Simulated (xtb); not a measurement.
# C2H11AsSi2 (SMILES C[As]([SiH3])C[SiH3]): GFN-FF

What is the energy change on altering one bond length of C2H11AsSi2 at GFN-FF? 

Program for the calculation: xtb 6.7.1.

11 further runs of the same task are left out: 1 that didn't finish, 10 set aside as unsound or not needed.

**1. The system as given**

C2H11AsSi2 has 16 atoms, charge 0, and is taken as a singlet. As SMILES, `C[As]([SiH3])C[SiH3]`. The shape comes from GFN2-xTB, which is rough for such elements, and wasn't checked as a minimum. This is one conformer, not always the lowest.

Bond lengths: C1–As2 1.975 Å, As2–Si3 2.331 Å, As2–C4 1.990 Å, C4–Si5 1.898 Å, C1–H6 1.090 Å, C1–H7 1.091 Å, C1–H8 1.091 Å, Si3–H9 1.470 Å, Si3–H10 1.469 Å, Si3–H11 1.474 Å, C4–H12 1.093 Å, C4–H13 1.093 Å, Si5–H14 1.469 Å, Si5–H15 1.468 Å, Si5–H16 1.468 Å. Some angles: C1–As2–Si3 96.3°, C1–As2–C4 97.5°, Si3–As2–C4 95.0°, As2–C4–Si5 112.7°, As2–C1–H6 111.5°, As2–C1–H7 110.0°, As2–C1–H8 110.4°, As2–Si3–H9 110.7°, As2–Si3–H10 112.1°, As2–Si3–H11 113.3°.

**2. Energy and forces at GFN-FF**

coord

```
$coord
      0.157962206757      0.565311570182     -3.519425934503  c
      0.738108127018      2.081741196149     -0.158340151982  as
      4.766361717837      0.405648609912      0.442290399469  si
     -1.017844285246     -0.546792254160      1.877934233608  c
     -4.587688112754     -0.217450785161      1.776153584536  si
      0.467499345971     -1.471643116814     -3.493272124938  h
      1.436324135544      1.405162551749     -4.901307060397  h
     -1.772430824070      0.923150109141     -4.146550446221  h
      5.600184473067      0.772690115098      3.066061739944  h
      6.651892650466      1.601448404314     -1.206098801781  h
      4.903895985188     -2.331449606257     -0.052421002697  h
     -0.443499824188     -2.422043076672      1.230721933185  h
     -0.379381416780     -0.359992826741      3.833819669857  h
     -5.503468290009     -0.544675760901     -0.823410364283  h
     -5.736528212959     -2.167723734819      3.380776728739  h
     -5.281444367627      2.306599707718      2.693067597465  h
$end
```

The run is started by

```console
$ xtb coord --gff --grad > run.log
```

Output:

```text
* xtb version 6.7.1
[...]
         ::                     SUMMARY                     ::
         :::::::::::::::::::::::::::::::::::::::::::::::::::::
         :: total energy              -1.743541908788 Eh    ::
         :: gradient norm              0.020299747910 Eh/a0 ::
         ::.................................................::
         :: bond energy               -1.834909874383 Eh    ::
         :: angle energy               0.032025117512 Eh    ::
         :: torsion energy             0.000234952748 Eh    ::
         :: repulsion energy           0.073259397813 Eh    ::
         :: electrostat energy        -0.003368703028 Eh    ::
         :: dispersion energy         -0.010415500160 Eh    ::
         :: HB energy                  0.000000000000 Eh    ::
         :: XB energy                  0.000000000000 Eh    ::
         :: bonded atm energy         -0.000367299291 Eh    ::
         :: external energy            0.000000000000 Eh    ::
         :: add. restraining           0.000000000000 Eh    ::
         :: total charge               0.000000000000 e     ::
[...]
molecular dipole:
                 x           y           z       tot (Debye)
 q only:        0.007       0.077      -0.014       0.199
           -------------------------------------------------
          | TOTAL ENERGY               -1.743541908788 Eh   |
          | GRADIENT NORM               0.020299747910 Eh/α |
           -------------------------------------------------
########################################################################
[WARNING] Runtime exception occurred
-1- gfnff_setup: Could not read topology file.
########################################################################
[...]
```

Standard error:

```text
normal termination of xtb
```

Wall time 0.017 s (1 thread of Intel Xeon 6975P-C (Granite Rapids), shared host).

**3. The distorted shape**

detailed.inp

```
$chrg 0
$spin 0
$end
```

struc.tmol

```
$coord
     -0.124833418067      0.385963332872     -3.272196845070  c
      0.455312502193      1.902392958839      0.088888937450  as
      4.483566093013      0.226300372602      0.689519488901  si
     -1.300639910070     -0.726140491470      2.125163323041  c
     -4.870483737578     -0.396799022471      2.023382673968  si
      0.184703721147     -1.650991354123     -3.246043035506  h
      1.153528510720      1.225814314439     -4.654077970964  h
     -2.055226448894      0.743801871831     -3.899321356789  h
      5.317388848243      0.593341877788      3.313290829377  h
      6.651892650466      1.601448404314     -1.206098801781  h
      4.621100360363     -2.510797843567      0.194808086735  h
     -0.726295449013     -2.601391313981      1.477951022618  h
     -0.662177041604     -0.539341064051      4.081048759290  h
     -5.786263914833     -0.724023998211     -0.576181274851  h
     -6.019323837783     -2.347071972129      3.628005818172  h
     -5.564239992451      2.127251470408      2.940296686898  h
$end
```

The run is started by

```console
$ xtb --input detailed.inp --gff --grad -- struc.tmol > xtb.out
```

Output:

```text
* xtb version 6.7.1
[...]
         ::                     SUMMARY                     ::
         :::::::::::::::::::::::::::::::::::::::::::::::::::::
         :: total energy              -1.729411624655 Eh    ::
         :: gradient norm              0.093051447039 Eh/a0 ::
         ::.................................................::
         :: bond energy               -1.816079062225 Eh    ::
         :: angle energy               0.029949496697 Eh    ::
         :: torsion energy             0.000233840691 Eh    ::
         :: repulsion energy           0.070759007443 Eh    ::
         :: electrostat energy        -0.003375228452 Eh    ::
         :: dispersion energy         -0.010533300441 Eh    ::
         :: HB energy                  0.000000000000 Eh    ::
         :: XB energy                  0.000000000000 Eh    ::
         :: bonded atm energy         -0.000366378368 Eh    ::
         :: external energy            0.000000000000 Eh    ::
         :: add. restraining           0.000000000000 Eh    ::
         :: total charge              -0.000000000000 e     ::
[...]
molecular dipole:
                 x           y           z       tot (Debye)
 q only:       -0.003       0.074      -0.012       0.190
           -------------------------------------------------
          | TOTAL ENERGY               -1.729411624655 Eh   |
          | GRADIENT NORM               0.093051447039 Eh/α |
           -------------------------------------------------
########################################################################
[WARNING] Runtime exception occurred
-1- gfnff_setup: Could not read topology file.
########################################################################
[...]
```

Standard error:

```text
normal termination of xtb
```

It took 0.017 s on 1 thread of Intel Xeon 6975P-C (Granite Rapids), shared host.

**4. Results**

Level: GFN-FF.

```
                                                           quantity          value
                        first shape: steric energy (arbitrary zero)    -1.74354 Eh
                   first shape: dipole moment (from atomic charges)         0.20 D
                                     first shape: dispersion energy  -27.35 kJ/mol
                              first shape: largest force on an atom     0.658 eV/Å
                    distorted shape: steric energy (arbitrary zero)    -1.72941 Eh
               distorted shape: dipole moment (from atomic charges)         0.19 D
                                 distorted shape: dispersion energy  -27.66 kJ/mol
                          distorted shape: largest force on an atom     3.367 eV/Å
energy change with the Si3–H10 bond stretched from 1.469 to 1.689 Å       0.385 eV
```

With the Si3–H10 bond stretched from 1.469 to 1.689 Å the energy rises by 0.38 eV (8.9 kcal/mol). The first shape isn't relaxed at this level, so the change isn't measured from a minimum. The largest force (first shape) is 0.66 eV/Å: the shape isn't a stationary point for this species at this level.
